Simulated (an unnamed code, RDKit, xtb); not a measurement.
**Si2NH5Cl: from the formula to a structure**

Given the formula Si2NH5Cl (odd number of electrons) and nothing else, which arrangement of the atoms is the most stable in the gas at 298.15 K, and what are its properties?

The funnel: GFN2-xTB relaxations, single points with a density functional, relaxations at B3LYP-D3(BJ)/def2-SVP, harmonic vibrations, and a last energy at a higher level. All values are calculated.

5 further runs of the same task are left out: 5 set aside as unsound or not needed.

## Step 1: Candidates

A program enumerates the bonding patterns with one Lewis structure each (two rings at most, one unusual centre or charged pair), with their diastereomers. O–O, O–halogen and N–halogen bonds and N–N–N chains are not drawn. That gives 13 candidates.

```
label                   SMILES     spin
 c087          N[Si]([SiH3])Cl  doublet
 c125           [SiH3]N[SiH]Cl  doublet
 c132  [NH3+][Si@H-](=[SiH])Cl  doublet
 c188       [NH][SiH2][SiH2]Cl  doublet
 c349           N[SiH2][SiH]Cl  doublet
 c435    [NH3+][Si-]([SiH2])Cl  doublet
 c447        N[Si@H]([SiH2])Cl  doublet
 c568           N[SiH][SiH2]Cl  doublet
 c695          [SiH2]N[SiH2]Cl  doublet
 c782        [SiH3][N][SiH2]Cl  doublet
 c808      [NH3+][SiH-][SiH]Cl  doublet
 c835     [NH][Si@H]([SiH3])Cl  doublet
 c888     [SiH2-][NH2+][SiH]Cl  doublet
```

Candidates are built by distance geometry, with a force field where one applies, in up to four conformers (letters a to d). 14 starts with atoms placed at random are added, to find patterns that the rules miss.

## Step 2: Cheap relaxation of all starts

All 49 starts are relaxed the same way. One of them, c390 (atoms placed at random), in full:

The input, start.xyz:

```xyz
9
c390
Cl    -1.311040     1.625530    -0.047230
N      2.132170     0.943370    -0.252030
Si     2.015320    -0.596560    -0.151750
Si    -0.509460     0.338760    -1.714550
H     -0.573330    -0.375750    -0.121590
H      0.744070     0.744740    -1.878370
H      1.453300    -1.829810    -0.205340
H     -0.434700     1.725820    -1.315700
H      1.416570     0.113630     1.192570
```

The run is started by

```bash
$ xtb start.xyz --gfn 2 --opt --uhf 1
```

Standard output, shortened:

```text
* xtb version 6.7.1
[...]
          :  # basis functions                  39          :
[...]
          :  # electrons                        25          :
[...]
          :  Hamiltonian                  GFN2-xTB          :
[...]
          :  net charge                          0          :
          :  unpaired electrons                  1          :
[...]
   *** convergence criteria satisfied after 23 iterations ***
[...]
   *** GEOMETRY OPTIMIZATION CONVERGED AFTER 97 ITERATIONS ***
[...]
   *** convergence criteria satisfied after 3 iterations ***
[...]
         ::                     SUMMARY                     ::
         :::::::::::::::::::::::::::::::::::::::::::::::::::::
         :: total energy             -13.512492438194 Eh    ::
         :: gradient norm              0.000320599142 Eh/a0 ::
         :: HOMO-LUMO gap              2.410349372845 eV    ::
         ::.................................................::
         :: SCC energy               -13.606783609563 Eh    ::
         :: -> isotropic ES            0.038201480471 Eh    ::
         :: -> anisotropic ES         -0.000101869751 Eh    ::
         :: -> anisotropic XC          0.001893008066 Eh    ::
         :: -> dispersion             -0.007220322995 Eh    ::
         :: repulsion energy           0.094291171369 Eh    ::
         :: add. restraining           0.000000000000 Eh    ::
         :: total charge              -0.000000000000 e     ::
         :::::::::::::::::::::::::::::::::::::::::::::::::::::
[...]
        13        1.0000           -0.2802661              -7.6264 (HOMO)
        14                         -0.1916874              -5.2161 (LUMO)
[...]
     #   Z          covCN         q      C6AA      α(0)
     1  17 Cl       0.805    -0.271   107.678    15.874
     2   7 N        2.500    -0.436    31.462     8.330
     3  14 Si       2.735     0.381   180.064    29.469
     4  14 Si       3.539     0.516    98.915    19.174
     5   1 H        0.920    -0.088     5.175     3.558
     6   1 H        0.862     0.140     1.469     1.898
     7   1 H        0.919    -0.088     5.150     3.549
     8   1 H        0.918    -0.082     4.966     3.485
     9   1 H        0.920    -0.072     4.680     3.383
[...]
     #   Z sym  total        # sym  WBO       # sym  WBO       # sym  WBO
 ---------------------------------------------------------------------------
     1  17 Cl   1.174 --     4 Si   1.067
     2   7 N    3.299 --     4 Si   1.122     3 Si   1.017     6 H    0.971
     3  14 Si   2.839 --     2 N    1.017     9 H    0.891     7 H    0.883
     4  14 Si   3.990 --     2 N    1.122     1 Cl   1.067     5 H    0.880
                             8 H    0.878
     5   1 H    0.992 --     4 Si   0.880
     6   1 H    0.980 --     2 N    0.971
     7   1 H    0.991 --     3 Si   0.883
     8   1 H    0.993 --     4 Si   0.878
     9   1 H    0.993 --     3 Si   0.891
 ---------------------------------------------------------------------------
[...]
molecular dipole:
                 x           y           z       tot (Debye)
 q only:        0.543      -0.461      -0.383
   full:        0.601      -0.270      -0.802       2.638
molecular quadrupole (traceless):
[...]
          | TOTAL ENERGY              -13.512492438194 Eh   |
          | GRADIENT NORM               0.000320599142 Eh/α |
          | HOMO-LUMO GAP               2.410349372845 eV   |
           -------------------------------------------------
[...]
```

## Step 3: The minima found

48 of the 49 relaxations converged; 12 ended on a minimum already found. 36 distinct structures remain, the lowest 22 here:

```
label             start              SMILES after     spin  energy (kcal/mol)           note
c695b             drawn           [SiH2]N[SiH2]Cl  doublet                0.0               
c125a             drawn            [SiH3]N[SiH]Cl  doublet                0.0               
 c390  random and drawn           [SiH2]N[SiH2]Cl  doublet                0.2               
c695a             drawn           [SiH2]N[SiH2]Cl  doublet                0.2               
c782a             drawn         [SiH3][N][SiH2]Cl  doublet                7.4               
 c356            random            N[SiH][SiH2]Cl  doublet               18.3               
c349b             drawn            N[SiH2][SiH]Cl  doublet               18.4               
 c878  random and drawn            N[SiH][SiH2]Cl  doublet               19.1               
c568c             drawn            N[SiH][SiH2]Cl  doublet               19.5               
c349d             drawn            N[SiH2][SiH]Cl  doublet               19.8               
c568a             drawn            N[SiH][SiH2]Cl  doublet               19.8               
c447b             drawn         N[Si@H]([SiH2])Cl  doublet               20.4               
c087a             drawn           N[Si]([SiH3])Cl  doublet               20.6               
c349c             drawn            N[SiH2][SiH]Cl  doublet               20.6               
c349a             drawn            N[SiH2][SiH]Cl  doublet               20.8               
c568b             drawn            N[SiH][SiH2]Cl  doublet               21.4               
c188c             drawn        [NH][SiH2][SiH2]Cl  doublet               27.7               
c188b             drawn        [NH][SiH2][SiH2]Cl  doublet               28.3               
c835a             drawn      [NH][Si@H]([SiH3])Cl  doublet               28.4               
c888c             drawn  [Cl][SiH]1[NH2][SiH2]1 ‡  doublet               31.6  bonds changed
 c831            random         [Cl].[SiH]N[SiH3]  doublet               46.4     fell apart
c435b             drawn            N.[SiH2][Si]Cl  doublet               53.6     fell apart
```

‡ marks the bonded skeleton alone, with all bonds drawn single: no Lewis structure was assigned that passes a check against the bond lengths.

GFN2-xTB has no spin polarisation, so it can't rank spin states and is rough for open shells.

## Step 4: Single points on the low minima

A choice of the minima (the low ones first, few conformers of a pattern, up to a cap) and the lowest that fell apart get a single point at r2SCAN-D4/def2-SVP on the tight-binding geometry, and one at HF/STO-3G for comparison. Within 40 kcal/mol but not screened, among others: c695a, c568c, c568a, c349c, c349a, c568b. The first, c695b:

The input, input.yaml:

```yaml
crystal:
  periodic: [false, false, false]
  atoms:
    - {symbol: Cl, position_ang: [1.076371, 1.899943, -3.709234]}
    - {symbol: N, position_ang: [-0.690658, 1.533805, -1.316488]}
    - {symbol: Si, position_ang: [-1.400759, 1.384032, 0.264048]}
    - {symbol: Si, position_ang: [0.947247, 1.289986, -1.792862]}
    - {symbol: H, position_ang: [-0.365852, 1.648455, 1.252435]}
    - {symbol: H, position_ang: [-2.062922, 0.090477, 0.412097]}
    - {symbol: H, position_ang: [-1.349517, 1.658674, -2.069717]}
    - {symbol: H, position_ang: [1.331103, -0.119821, -1.744159]}
    - {symbol: H, position_ang: [1.810655, 2.118440, -0.960532]}
basis:
  gaussian: {orbitals: def2-SVP}
total_charge: 0
magnetization: {spin_polarized: true, initial_magnetization: 1}
hamiltonian: {xc: r2scan, dispersion: d4}
scf: {lower_state_search: off}
output: {orbitals: {seedname: orbitals}}
```

The run is started by

```bash
$ dft run input.yaml --threads 2 --pin off --max-ram 4350MiB --events-out events.jsonl --progress --plain --runs-dir runs
```

Standard output, shortened:

```text
Warning: RAYON_NUM_THREADS=2 ignored (pool sized by the plan → 2); use --threads N
Functional definition: r2SCAN
  name "r2SCAN"
[...]
1049 factors; their error is unknown
[...]
mean field -29837.20299579 eV, -1096.4969857125 hartree, gradient 7.0e-6 eV, S^2 0.753004; 0 other end points of the search recorded, 0 dependent functions left out
reference -29837.20300704 eV, -1096.4969861263 hartree; 29, 28 occupied and 64, 65 virtual orbitals, 1049 factors
Total energy: -29837.26019897 eV, -1096.4990878908 hartree
Checks for a lower state left out: stability, starts, cluster_reference, orbital_swaps, neighbouring_geometries, increment
```

Run time: 2 s. Hardware: 2 threads of Intel Xeon 6975P-C (Granite Rapids), shared host.

Relative energies in kcal/mol, each column from its lowest structure that stays in one piece:

```
label                    SMILES     spin  GFN2-xTB  HF/STO-3G  r2SCAN-D4/def2-SVP
c125a            [SiH3]N[SiH]Cl  doublet       0.0        0.0                 0.0
 c390           [SiH2]N[SiH2]Cl  doublet       0.2        6.4                 0.2
c695b           [SiH2]N[SiH2]Cl  doublet       0.0        7.5                 1.2
c087a           N[Si]([SiH3])Cl  doublet      20.6        4.9                 8.0
c447b         N[Si@H]([SiH2])Cl  doublet      20.4       16.6                10.6
 c878            N[SiH][SiH2]Cl  doublet      19.1       14.5                11.3
c349d            N[SiH2][SiH]Cl  doublet      19.8       12.2                12.8
 c356            N[SiH][SiH2]Cl  doublet      18.3       16.3                13.5
c349b            N[SiH2][SiH]Cl  doublet      18.4       13.3                14.1
c782a         [SiH3][N][SiH2]Cl  doublet       7.4        5.0                19.4
c888c  [Cl][SiH]1[NH2][SiH2]1 ‡  doublet      31.6       42.6                30.1
c835a      [NH][Si@H]([SiH3])Cl  doublet      28.4       23.4                32.2
c188c        [NH][SiH2][SiH2]Cl  doublet      27.7       28.1                37.9
c188b        [NH][SiH2][SiH2]Cl  doublet      28.3       29.5                39.4
 c831         [Cl].[SiH]N[SiH3]  doublet      46.4       80.0                65.1
```

‡ marks the bonded skeleton alone, with all bonds drawn single: no Lewis structure was assigned that passes a check against the bond lengths.

Measured from c125a, GFN2-xTB misplaces c087a by 13 kcal/mol against r2SCAN-D4/def2-SVP, so minima dropped on its energies alone could hide the lowest isomer.

## Step 5: Relaxing the best candidates

6 candidates are relaxed at B3LYP-D3(BJ)/def2-SVP (chosen among the lowest in one piece). The first, c125a:

The input, input.yaml:

```yaml
crystal:
  periodic: [false, false, false]
  atoms:
    - {symbol: Cl, position_ang: [1.810714, -1.422661, 2.982272]}
    - {symbol: N, position_ang: [-0.028387, -2.152312, 0.696185]}
    - {symbol: Si, position_ang: [-1.259718, -2.118074, -0.527444]}
    - {symbol: Si, position_ang: [1.089552, -0.915464, 1.145485]}
    - {symbol: H, position_ang: [-1.490359, -3.507259, -0.918056]}
    - {symbol: H, position_ang: [-2.489306, -1.524723, 0.009044]}
    - {symbol: H, position_ang: [-0.733041, -1.295805, -1.613042]}
    - {symbol: H, position_ang: [0.041653, -3.010350, 1.221715]}
    - {symbol: H, position_ang: [0.389170, 0.358676, 1.239172]}
basis:
  gaussian: {orbitals: def2-SVP}
magnetization: {spin_polarized: true, initial_magnetization: 1}
hamiltonian: {xc: {name: B3LYP}, dispersion: d3bj}
relax: {f_tol: 0.003}
```

The run is started by

```bash
$ dft run input.yaml --threads 2 --pin off --max-ram 4350MiB --events-out events.jsonl --progress --plain --runs-dir runs
```

Standard output, shortened:

```text
Warning: RAYON_NUM_THREADS=2 ignored (pool sized by the plan → 2); use --threads N
[...]
Functional definition: B3LYP
  name "B3LYP"
[...]
950 factors; integrals over basis functions are off by at most 5.3e-4 eV
[...]
mean field -29841.72765082 eV, -1096.6632637182 hartree, gradient 2.4e-5 eV, S^2 0.751718; 0 other end points of the search recorded, 0 dependent functions left out
[...]
reference -29841.72791873 eV, -1096.6632735638 hartree; 29, 28 occupied and 64, 65 virtual orbitals, 950 factors
relax step   1: F+E_penalty+E_count = -29842.16460190 eV  Δ(F+E_penalty+E_count) = +0.000e0 eV  max|allowed force component| = 1.011e0 eV/Å  Δτ_max = 0.0000 Å  (29 SCF iters, accepted)
[...]
relax step   8: F+E_penalty+E_count = -29842.30570361 eV  Δ(F+E_penalty+E_count) = -7.879e-3 eV  max|allowed force component| = 6.870e-2 eV/Å  Δτ_max = 0.1252 Å  (30 SCF iters, accepted)
[...]
Total energy: -29842.32055818 eV, -1096.6850526617 hartree
Atom 0 at     1.360321    -0.862314     3.230754 Å, force     0.001236    -0.000089     0.001156 eV/Å
Atom 1 at    -0.011271    -2.284654     0.764628 Å, force     0.002933    -0.000150    -0.001117 eV/Å
Atom 2 at    -1.303716    -2.085652    -0.407314 Å, force     0.001255    -0.000413     0.002149 eV/Å
Atom 3 at     1.297065    -1.213730     1.159510 Å, force    -0.002074     0.002069     0.001954 eV/Å
Atom 4 at    -1.275495    -3.168299    -1.433992 Å, force    -0.000594    -0.000156    -0.001281 eV/Å
Atom 5 at    -2.642488    -2.116331     0.252446 Å, force    -0.002194     0.000022    -0.000143 eV/Å
Atom 6 at    -1.096726    -0.767093    -1.063249 Å, force    -0.000121     0.000284    -0.000821 eV/Å
Atom 7 at    -0.009513    -3.169058     1.272895 Å, force    -0.001191    -0.001213    -0.000259 eV/Å
Atom 8 at     1.012101     0.079159     0.459654 Å, force     0.000750    -0.000355    -0.001637 eV/Å
Dipole moment:    -0.120605    -0.246026    -0.243470 e Å
```

Run time: 65 s. Hardware: 2 threads of Intel Xeon 6975P-C (Granite Rapids), shared host.

Energy change by step (eV): 0.0000, -0.1047, -0.1124, -0.1150, -0.1208, -0.1257, -0.1332, -0.1411, -0.1438, -0.1448, -0.1478, -0.1484, -0.1508, -0.1520, -0.1506, -0.1458, -0.1528, -0.1538, -0.1525, -0.1546, -0.1550, -0.1553, -0.1555, -0.1556, -0.1557, -0.1557, -0.1557, -0.1557.

After the run. Bond lengths: N2–Si3 1.756 Å, Cl1–Si4 2.102 Å, N2–Si4 1.736 Å, Si3–H5 1.492 Å, Si3–H6 1.493 Å, Si3–H7 1.487 Å, N2–H8 1.020 Å, Si4–H9 1.498 Å. Some angles: Si3–N2–Si4 129.5°, Cl1–Si4–N2 110.5°, N2–Si3–H5 111.3°, N2–Si3–H6 111.3°, N2–Si3–H7 107.0°, Si3–N2–H8 115.6°, Si4–N2–H8 114.8°, Cl1–Si4–H9 108.8°, N2–Si4–H9 106.4°, H5–Si3–H6 107.8°.

## Step 6: Ranking at B3LYP-D3(BJ)/def2-SVP

```
label     spin  r2SCAN-D4/def2-SVP (kcal/mol)  B3LYP-D3(BJ)/def2-SVP, relaxed (kcal/mol)  time                  note
c695b  doublet                            1.2                                        0.0  45 s  same minimum as c390
 c390  doublet                            0.2                                        0.0  38 s                      
c125a  doublet                            0.0                                        0.8  65 s                      
c087a  doublet                            8.0                                        9.5  61 s                      
c447b  doublet                           10.6                                        9.5  36 s                      
 c878  doublet                           11.3                                       12.2  32 s
```

c695b: Bond lengths: N2–Si3 1.758 Å, Cl1–Si4 2.088 Å, N2–Si4 1.734 Å, Si3–H5 1.497 Å, Si3–H6 1.501 Å, N2–H7 1.020 Å, Si4–H8 1.484 Å, Si4–H9 1.481 Å. Some angles: Si3–N2–Si4 128.4°, Cl1–Si4–N2 112.7°, N2–Si3–H5 106.3°, N2–Si3–H6 108.8°, Si3–N2–H7 114.9°, Si4–N2–H7 114.8°, Cl1–Si4–H8 106.9°, Cl1–Si4–H9 107.2°, N2–Si4–H8 108.8°, N2–Si4–H9 108.4°.

c390: Bond lengths: N2–Si3 1.758 Å, Cl1–Si4 2.088 Å, N2–Si4 1.734 Å, Si4–H5 1.484 Å, N2–H6 1.020 Å, Si3–H7 1.501 Å, Si4–H8 1.481 Å, Si3–H9 1.497 Å. Some angles: Si3–N2–Si4 128.3°, Cl1–Si4–N2 112.7°, N2–Si3–H7 108.8°, N2–Si3–H9 106.3°, Si3–N2–H6 115.0°, Si4–N2–H6 114.8°, Cl1–Si4–H5 106.9°, Cl1–Si4–H8 107.2°, N2–Si4–H5 108.8°, N2–Si4–H8 108.4°.

c125a: Bond lengths: N2–Si3 1.756 Å, Cl1–Si4 2.102 Å, N2–Si4 1.736 Å, Si3–H5 1.492 Å, Si3–H6 1.493 Å, Si3–H7 1.487 Å, N2–H8 1.020 Å, Si4–H9 1.498 Å. Some angles: Si3–N2–Si4 129.5°, Cl1–Si4–N2 110.5°, N2–Si3–H5 111.3°, N2–Si3–H6 111.3°, N2–Si3–H7 107.0°, Si3–N2–H8 115.6°, Si4–N2–H8 114.8°, Cl1–Si4–H9 108.8°, N2–Si4–H9 106.4°, H5–Si3–H6 107.8°.

c087a: Bond lengths: Cl1–Si3 2.109 Å, N2–Si3 1.741 Å, Si3–Si4 2.374 Å, N2–H5 1.017 Å, N2–H6 1.017 Å, Si4–H7 1.495 Å, Si4–H8 1.494 Å, Si4–H9 1.491 Å. Some angles: Cl1–Si3–N2 104.6°, Cl1–Si3–Si4 107.5°, N2–Si3–Si4 107.9°, Si3–N2–H5 120.3°, Si3–N2–H6 119.9°, Si3–Si4–H7 108.6°, Si3–Si4–H8 111.8°, Si3–Si4–H9 109.1°, H5–N2–H6 111.4°, H7–Si4–H8 109.0°.

## Step 7: Harmonic analysis of the finalists

The lowest few in one piece go on as finalists (c447b, c878 drop out). Harmonic vibrations at B3LYP-D3(BJ)/def2-SVP test each finalist and give the zero-point energy and the thermal terms. The first, c390:

The input, input.yaml:

```yaml
crystal:
  periodic: [false, false, false]
  atoms:
    - {symbol: Cl, position_ang: [-2.021380, 1.106156, 0.401306]}
    - {symbol: N, position_ang: [0.586628, -0.341025, -0.721150]}
    - {symbol: Si, position_ang: [1.885110, -0.536591, 0.447353]}
    - {symbol: Si, position_ang: [-0.443585, 1.032539, -0.963802]}
    - {symbol: H, position_ang: [-1.048428, 0.944013, -2.316172]}
    - {symbol: H, position_ang: [0.250221, -1.207914, -1.140241]}
    - {symbol: H, position_ang: [2.950882, -1.405808, -0.153826]}
    - {symbol: H, position_ang: [0.360564, 2.261334, -0.769041]}
    - {symbol: H, position_ang: [2.412890, 0.837026, 0.721582]}
basis:
  gaussian: {orbitals: def2-SVP}
total_charge: 0
magnetization: {spin_polarized: true, initial_magnetization: 1}
hamiltonian: {xc: {name: B3LYP}, dispersion: d3bj}
scf: {lower_state_search: off}
phonons: {}
```

The run is started by

```bash
$ dft run input.yaml --threads 2 --pin off --max-ram 4350MiB --events-out events.jsonl --progress --plain --runs-dir runs
```

Standard output, shortened:

```text
Warning: RAYON_NUM_THREADS=2 ignored (pool sized by the plan → 2); use --threads N
[... 2 set-up lines as earlier in the session ...]
[...]
954 factors; integrals over basis functions are off by at most 4.3e-4 eV
[...]
mean field -29841.91391454 eV, -1096.6701087835 hartree, gradient 8.3e-6 eV, S^2 0.751432; 0 other end points of the search recorded, 0 dependent functions left out
[...]
reference -29841.91418208 eV, -1096.6701186156 hartree; 29, 28 occupied and 64, 65 virtual orbitals, 954 factors
[...]
954 factors; integrals over basis functions are off by at most 4.3e-4 eV
mean field -29841.91374705 eV, -1096.6701026286 hartree, gradient 1.5e-6 eV, S^2 0.751432; 0 other end points of the search recorded, 0 dependent functions left out
[...]
reference -29841.91401458 eV, -1096.6701124598 hartree; 29, 28 occupied and 64, 65 virtual orbitals, 954 factors
[...]
Atom 2 at     1.885110    -0.536591     0.447353 Å, force    -0.000924    -0.000566     0.000029 eV/Å
Atom 3 at    -0.443585     1.032539    -0.963802 Å, force    -0.000662     0.000210    -0.002032 eV/Å
Atom 4 at    -1.048428     0.944013    -2.316172 Å, force     0.000227    -0.000184     0.000515 eV/Å
Atom 5 at     0.250221    -1.207914    -1.140241 Å, force    -0.000295    -0.000238    -0.000191 eV/Å
Atom 6 at     2.950882    -1.405808    -0.153826 Å, force     0.000185    -0.000530    -0.000181 eV/Å
Atom 7 at     0.360564     2.261334    -0.769041 Å, force    -0.000112     0.000239     0.000198 eV/Å
Atom 8 at     2.412890     0.837026     0.721582 Å, force     0.000654     0.000485     0.000142 eV/Å
Dipole moment:     0.148434    -0.191453    -0.253421 e Å
Vibrations: 44.18 123.69 191.15 259.09 457.96 529.18 574.73 633.78 733.85 758.47 827.95 894.69 914.29 936.39 945.03 1194.49 2144.03 2192.11 2257.21 2277.41 3557.34 cm⁻¹, zero-point energy 1.391536 eV
Checks for a lower state left out: stability, starts, cluster_reference, orbital_swaps, neighbouring_geometries, increment
```

Wall time 71 s (2 threads of Intel Xeon 6975P-C (Granite Rapids), shared host).

## Step 8: Thermal terms of the finalists

At 298.15 K and 1 atm, ideal gas, rigid rotor and harmonic oscillator:

```
label           SMILES     spin  point group  lowest mode (cm⁻¹)  zero-point (kcal/mol)  G − E (kcal/mol)
 c390  [SiH2]N[SiH2]Cl  doublet           C1                  44                   32.1              11.3
c125a   [SiH3]N[SiH]Cl  doublet           C1                  44                   32.1              10.9
c087a  N[Si]([SiH3])Cl  doublet           C1                  92                   32.6              11.6
```

Chiral structures get −RT ln 2 for their mirror image.

(Part 1 of 2 ends here.)
